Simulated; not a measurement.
# GaBr+ (doublet): relaxing a cheap start

Method: UKS PBE0/def2-TZVP; program: unnamed code, Gaussian basis.

**1. Where the work starts**

2 atoms, charge 1, spin multiplicity 2.

Atoms are counted from 1 here; the program's logs count them from 0.

Bond lengths: Ga1–Br2 2.251 Å.

Geometry (Å):

```xyz
2

Ga    0.0000    0.0000    0.0000
Br    0.0000    0.0000    2.2506
```

The start is set by covalent radii. Sticks and bond lists go by distance. No spin-orbit coupling is included. 

**2. The run**

File in.yaml:

```yaml
crystal:
  periodic: [false, false, false]
  atoms:
    - {symbol: Ga, position_ang: [0.000000, 0.000000, 0.000000]}
    - {symbol: Br, position_ang: [0.000000, 0.000000, 2.250600]}
basis:
  gaussian: {orbitals: def2-TZVP}
total_charge: 1
magnetization: {spin_polarized: true, initial_magnetization: 1}
hamiltonian: {xc: pbe0}
relax: {f_tol: 0.004, max_steps: 80}
```

On the command line:

```bash
$ dft run in.yaml --threads 1 --pin off --events-out ev --progress --plain --max-ram 2176MiB
```

What time and memory should one allow on 1 thread of Intel Xeon Platinum 8375C at 2.90GHz, shared host?

About 26 s, with a peak of 0.25 GiB.
